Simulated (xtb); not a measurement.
# doublet [BH3S3]− at GFN2-xTB (ALPB phenol)

Aim: a geometry optimisation of doublet [BH3S3]−. 

The results are computed with xtb 6.7.1.

4 further runs of the same task are left out: 4 set aside as unsound or not needed.

### Step 1. The system as given

The species is [BH3S3]− (7 atoms), meant as a doublet with charge -1. As SMILES of the parent species, `SB(S)S`. The shape is built from the SMILES string. That shape belongs to the parent species and isn't relaxed for this state. The run starts from this shape.

Bond lengths: S1–B2 1.890 Å, B2–S3 1.893 Å, B2–S4 1.888 Å, S1–H5 1.411 Å, S3–H6 1.419 Å, S4–H7 1.409 Å. Angles: S1–B2–S3 116.0°, S1–B2–S4 117.3°, S3–B2–S4 115.3°, B2–S1–H5 106.4°, B2–S3–H6 103.8°, B2–S4–H7 111.4°.

### Step 2. A structure relaxation at GFN2-xTB (ALPB phenol)

xtb.inp reads:

```
$opt
   maxdispl=0.3
$end
```

embedded.xyz reads:

```xyz
7

S     -0.128116    1.650531   -0.439004
B     -0.105494   -0.216299   -0.731744
S      1.604866   -1.024391   -0.801632
S     -1.449366   -1.242142    0.109319
H      0.339172    1.853341    0.877334
H      2.233127   -0.593457    0.395522
H     -2.494188   -0.427582    0.590205
```

calc.py reads:

```python
from pathlib import Path
import subprocess as sp
from rdkit import Chem
from rdkit.Chem import AllChem

smiles = "SB(S)S"
mol = Chem.AddHs(Chem.MolFromSmiles(smiles))
params = AllChem.ETKDGv3()
params.randomSeed = 198
AllChem.EmbedMolecule(mol, params)
Path("embedded.xyz").write_text(Chem.MolToXYZBlock(mol))

cmd = ["xtb", "embedded.xyz", "--gfn", "2", "-c", "-1", "-u", "1", "-o", "sloppy", "--acc", "0.01", "-I", "xtb.inp", "--alpb", "phenol", "--wbo", "--pop", "-P", "1"]
with open("xtb.out", "w") as log:
    sp.run(cmd, stdout=log, stderr=sp.DEVNULL)
print(open("xtb.out").read())
```

Run with:

```bash
$ python calc.py
```

The log of the run:

```text
* xtb version 6.7.1
   ID    Z sym.   atoms
    1   16 S      1, 3, 4
    2    5 B      2
    3    1 H      5-7

           -------------------------------------------------
          |                Calculation Setup                |
           -------------------------------------------------

          program call               : xtb embedded.xyz --gfn 2 -c -1 -u 1 -o sloppy --acc 0.01 -I xtb.inp --alpb phenol --wbo --pop -P 1
          coordinate file            : embedded.xyz
          omp threads                :                     1

           -------------------------------------------------
          |                 G F N 2 - x T B                 |
           -------------------------------------------------

      * Hamiltonian:
        H0-scaling (s, p, d)           1.850000    2.230000    2.230000
        zeta-weighting                 0.500000
      * Dispersion:
        s8                             2.700000
        a1                             0.520000
        a2                             5.000000
        s9                             5.000000
      * Repulsion:
        kExp                           1.500000    1.000000
        rExp                           1.000000
      * Coulomb:
        alpha                          2.000000
        third order                    shell-resolved
        anisotropic                    true
        a3                             3.000000
        a5                             4.000000
        cn-shift                       1.200000
        cn-exp                         4.000000
        max-rad                        5.000000

      * Solvation model:               ALPB
        Solvent                        phenol
        Parameter file                 internal GFN2-xTB/ALPB
        Dielectric constant                1.2400E+01
        Reference state                gsolv [1 M gas/solution]
        Free energy shift                  2.4277E-03 Eh       1.5234E+00 kcal/mol
        Temperature                        2.9815E+02 K
        Density                            1.0700E+00 kg/L
        Solvent mass                       9.4110E+01 g/mol
        Interaction kernel             P16
        Born radius scaling (c1)           1.2988E+00
        Born radii integrator          GBOBC
        Born offset                        0.0000E+00 a0       0.0000E+00 AA
        H-bond correction              true
        Ion screening                  false
        Surface tension                    1.0000E-05 Eh       1.5569E+01 dyn/cm
        Grid points                               230 per atom

          ...................................................
          :                      SETUP                      :
          :.................................................:
          :  # basis functions                  37          :
          :  # atomic orbitals                  34          :
          :  # shells                           14          :
          :  # electrons                        25          :
          :  max. iterations                   250          :
          :  Hamiltonian                  GFN2-xTB          :
          :  restarted?                      false          :
          :  GBSA solvation                   true          :
          :  PC potential                    false          :
          :  electronic temp.          300.0000000     K    :
          :  accuracy                    0.0100000          :
          :  -> integral cutoff          0.4500000E+02      :
          :  -> integral neglect         0.1000000E-09      :
          :  -> SCF convergence          0.1000000E-07 Eh   :
          :  -> wf. convergence          0.1000000E-05 e    :
          :  Broyden damping             0.4000000          :
          :  net charge                         -1          :
          :  unpaired electrons                  1          :
          ...................................................

 iter      E             dE          RMSdq      gap      omega  full diag
   1    -12.2616918 -0.122617E+02  0.909E+00    0.59       0.0  T
   2    -12.2012449  0.604470E-01  0.113E+01    4.33       1.0  T
   3    -12.8170224 -0.615778E+00  0.416E+00    2.20       1.0  T
[... 12 lines of this table left out ...]
  16    -12.8242433 -0.444089E-13  0.249E-06    2.06   15161.9  T

   *** convergence criteria satisfied after 16 iterations ***

         #    Occupation            Energy/Eh            Energy/eV
      -------------------------------------------------------------
         1        2.0000           -0.6929633             -18.8565
       ...           ...                  ...                  ...
         7        2.0000           -0.4486909             -12.2095
         8        2.0000           -0.4138629             -11.2618
         9        2.0000           -0.3951600             -10.7529
[... 8 lines of this table left out ...]
        18                         -0.0768206              -2.0904
       ...                                ...                  ...
        34                          0.5301156              14.4252
      -------------------------------------------------------------
                  HL-Gap            0.0756090 Eh            2.0574 eV
             Fermi-level           -0.2583335 Eh           -7.0296 eV

[... 12 lines left out ...]
         :: total energy             -12.794944195559 Eh    ::
[... 45 lines left out ...]
          :   energy convergence         0.1000000E-03 Eh   :
          :   grad. convergence          0.6000000E-02 Eh/α :
[... 26 lines left out ...]
 * total energy  :   -12.7949442 Eh     change        0.8881784E-14 Eh
[... 16 lines left out ...]
 * total energy  :   -12.8012071 Eh     change       -0.6262940E-02 Eh
[... 16 lines left out ...]
 * total energy  :   -12.8042404 Eh     change       -0.3033238E-02 Eh
[... 16 lines left out ...]
 * total energy  :   -12.8046290 Eh     change       -0.3886365E-03 Eh
[... 16 lines left out ...]
 * total energy  :   -12.8048299 Eh     change       -0.2009326E-03 Eh
[... 16 lines left out ...]
 * total energy  :   -12.8049605 Eh     change       -0.1306059E-03 Eh
[... 16 lines left out ...]
 * total energy  :   -12.8050969 Eh     change       -0.1363982E-03 Eh
[... 16 lines left out ...]
 * total energy  :   -12.8049941 Eh     change        0.1028812E-03 Eh
[... 16 lines left out ...]
 * total energy  :   -12.8051625 Eh     change       -0.1684323E-03 Eh
[... 16 lines left out ...]
 * total energy  :   -12.8051873 Eh     change       -0.2481283E-04 Eh
[... 4 lines left out ...]
   *** GEOMETRY OPTIMIZATION CONVERGED AFTER 10 ITERATIONS ***
[... 2 lines left out ...]
 total energy gain   :        -0.0102431 Eh       -6.4277 kcal/mol
[... 15 lines left out ...]
 final structure:
[... 28 lines left out ...]
          |                Final Singlepoint                |
[... 18 lines left out ...]
          :  -> SCF convergence          0.1000000E-07 Eh   :
          :  -> wf. convergence          0.1000000E-05 e    :
[... 10 lines left out ...]
   *** convergence criteria satisfied after 3 iterations ***
[... 16 lines left out ...]
 SCC (total)                   0 d,  0 h,  0 min,  0.003 sec
 SCC setup                      ...        0 min,  0.000 sec (  3.145%)
 Dispersion                     ...        0 min,  0.000 sec (  0.403%)
 classical contributions        ...        0 min,  0.000 sec (  0.204%)
 integral evaluation            ...        0 min,  0.001 sec ( 27.158%)
 iterations                     ...        0 min,  0.001 sec ( 19.808%)
 molecular gradient             ...        0 min,  0.001 sec ( 46.986%)
 printout                       ...        0 min,  0.000 sec (  2.101%)

         :::::::::::::::::::::::::::::::::::::::::::::::::::::
         ::                     SUMMARY                     ::
         :::::::::::::::::::::::::::::::::::::::::::::::::::::
         :: total energy             -12.805187310472 Eh    ::
         :: total w/o Gsasa/hb       -12.794458196944 Eh    ::
         :: gradient norm              0.001683040949 Eh/a0 ::
         :: HOMO-LUMO gap              2.145196995012 eV    ::
         ::.................................................::
         :: SCC energy               -12.848526926726 Eh    ::
         :: -> isotropic ES            0.147438022994 Eh    ::
         :: -> anisotropic ES         -0.007847566640 Eh    ::
         :: -> anisotropic XC          0.002070291609 Eh    ::
         :: -> dispersion             -0.005690901044 Eh    ::
         :: -> Gsolv                  -0.091643378581 Eh    ::
         ::    -> Gelec               -0.080914265052 Eh    ::
         ::    -> Gsasa               -0.009400123885 Eh    ::
         ::    -> Ghb                 -0.003756677467 Eh    ::
         ::    -> Gshift               0.002427687824 Eh    ::
         :: repulsion energy           0.043339616253 Eh    ::
         :: add. restraining           0.000000000000 Eh    ::
         :: total charge              -1.000000000000 e     ::
         :::::::::::::::::::::::::::::::::::::::::::::::::::::

           -------------------------------------------------
          |                Property Printout                |
           -------------------------------------------------

    * Orbital Energies and Occupations

         #    Occupation            Energy/Eh            Energy/eV
      -------------------------------------------------------------
         1        2.0000           -0.6953079             -18.9203
         2        2.0000           -0.6916542             -18.8209
         3        2.0000           -0.6833091             -18.5938
[... 20 lines of this table left out ...]
        24                         -0.0049479              -0.1346
       ...                                ...                  ...
        34                          0.6169763              16.7888
      -------------------------------------------------------------
                  HL-Gap            0.0788345 Eh            2.1452 eV
             Fermi-level           -0.2540470 Eh           -6.9130 eV

     #   Z          covCN         q      C6AA      α(0)
     1  16 S        1.872    -0.627   169.990    21.944
     2   5 B        2.680     0.364    16.298     6.784
     3  16 S        1.881    -0.628   170.056    21.949
     4  16 S        1.875    -0.580   167.581    21.788
     5   1 H        0.922     0.149     1.398     1.849
     6   1 H        0.921     0.144     1.434     1.873
     7   1 H        0.923     0.178     1.220     1.727

 Mol. C6AA /au·bohr⁶  :       2165.933157
 Mol. C8AA /au·bohr⁸  :      96546.849470
 Mol. α(0) /au        :         77.913798

Wiberg/Mayer (AO) data.
largest (>0.10) Wiberg bond orders for each atom

 ---------------------------------------------------------------------------
     #   Z sym  total        # sym  WBO       # sym  WBO       # sym  WBO
 ---------------------------------------------------------------------------
     1  16 S    1.937 --     2 B    0.947     5 H    0.917
     2   5 B    2.938 --     3 S    0.965     1 S    0.947     4 S    0.925
     3  16 S    1.951 --     2 B    0.965     6 H    0.913
     4  16 S    1.947 --     7 H    0.950     2 B    0.925
     5   1 H    0.976 --     1 S    0.917
     6   1 H    0.977 --     3 S    0.913
     7   1 H    0.968 --     4 S    0.950
 ---------------------------------------------------------------------------

Topologies differ in total number of bonds
Writing topology from bond orders to xtbtopo.mol

molecular dipole:
                 x           y           z       tot (Debye)
 q only:       -0.195       0.570       1.019
   full:       -0.103       0.646       1.185       3.440
molecular quadrupole (traceless):
                xx          xy          yy          xz          yz          zz
 q only:        1.974       1.282      -6.638       6.126       1.923       4.664
  q+dip:        1.781       1.668      -8.697       8.492       2.657       6.916
   full:        2.089       1.233      -8.880       8.889       2.732       6.792

           -------------------------------------------------
          |                Geometry Summary                 |
           -------------------------------------------------

      molecular mass/u    :      110.0292125
   center of mass at/Å    :       -0.0339977      -0.1638832      -0.2793254
  moments of inertia/u·Å² :        0.1745949E+03   0.1768240E+03   0.3421950E+03
rotational constants/cm⁻¹ :        0.9655284E-01   0.9533564E-01   0.4926324E-01

 * 5 selected distances

     #   Z          #   Z                                           value/Å
     1  16 S        2   5 B                                       1.8619286 (max)
     2   5 B        3  16 S                                       1.8459230
     1  16 S        5   1 H                                       1.3510100
     3  16 S        6   1 H                                       1.3565748
     4  16 S        7   1 H                                       1.3239678 (min)

 * 2 distinct bonds (by element types)

   Z      Z             #   av. dist./Å        max./Å        min./Å
   1 H   16 S           3     1.3438509     1.3565748     1.3239678
   5 B   16 S           2     1.8539258     1.8619286     1.8459230

optimized geometry written to: xtbopt.xyz

           -------------------------------------------------
          | TOTAL ENERGY              -12.805187310472 Eh   |
          | GRADIENT NORM               0.001683040949 Eh/α |
          | HOMO-LUMO GAP               2.145196995012 eV   |
           -------------------------------------------------

------------------------------------------------------------------------
------------------------------------------------------------------------
 total:
 * wall-time:     0 d,  0 h,  0 min,  0.053 sec
 *  cpu-time:     0 d,  0 h,  0 min,  0.053 sec
 * ratio c/w:     1.000 speedup
 SCF:
 * wall-time:     0 d,  0 h,  0 min,  0.005 sec
 *  cpu-time:     0 d,  0 h,  0 min,  0.005 sec
 * ratio c/w:     1.000 speedup
 ANC optimizer:
 * wall-time:     0 d,  0 h,  0 min,  0.041 sec
 *  cpu-time:     0 d,  0 h,  0 min,  0.041 sec
 * ratio c/w:     0.999 speedup
```

It also wrote xtbopt.xyz:

```text
7
 energy: -12.805187310472 gnorm: 0.001683040949 xtb: 6.7.1
S           -0.27244544022971        1.66456066864665       -0.34609129246564
B           -0.11117773700760       -0.17920714271509       -0.54929209058611
S            1.55060088476393       -0.92370260959376       -0.85202864008816
S           -1.36351032224768       -1.26490201992511        0.38190075728126
H            0.38325550358460        1.95014823025178        0.80008658797594
H            2.20917916331007       -0.79831775270016        0.32731362485796
H           -2.39590105217363       -0.44857837396430        0.23811105302471
```

Wall time 0.23 s (1 thread of Intel Xeon 6975P-C (Granite Rapids), shared host).

Step by step:

| step | energy from the first frame kept (eV) |
| --- | --- |
| 0 | 0.0000 |
| 1 | -0.1704 |
| 2 | -0.2530 |
| 3 | -0.2635 |
| 4 | -0.2690 |
| 5 | -0.2726 |
| 6 | -0.2763 |
| 7 | -0.2735 |
| 8 | -0.2781 |
| 9 | -0.2787 |

After the run. Bond lengths: S1–B2 1.862 Å, B2–S3 1.846 Å, B2–S4 1.901 Å, S1–H5 1.351 Å, S3–H6 1.357 Å, S4–H7 1.324 Å. Angles: S1–B2–S3 119.7°, S1–B2–S4 117.1°, S3–B2–S4 116.3°, B2–S1–H5 105.1°, B2–S3–H6 104.9°, B2–S4–H7 96.2°.

### Step 3. What came out

Level: GFN2-xTB (ALPB phenol).

| quantity | value |
| --- | --- |
| total energy at the end | -12.80519 Eh |
| HOMO energy (partly filled) | -6.67 eV |
| LUMO energy | -4.53 eV |
| dispersion energy | -14.94 kJ/mol |
| solvent term in the energy | -240.6 kJ/mol |
| mean polarisability (D4 model) | 77.9 bohr³ |

**Reading.** At the final geometry: Bond lengths: S1–B2 1.862 Å, B2–S3 1.846 Å, B2–S4 1.901 Å, S1–H5 1.351 Å, S3–H6 1.357 Å, S4–H7 1.324 Å. Angles: S1–B2–S3 119.7°, S1–B2–S4 117.1°, S3–B2–S4 116.3°, B2–S1–H5 105.1°, B2–S3–H6 104.9°, B2–S4–H7 96.2°. The optimisation took 10 steps and changed the energy by -0.279 eV. Mulliken charges run from -0.63 on S3 to +0.36 on B2.
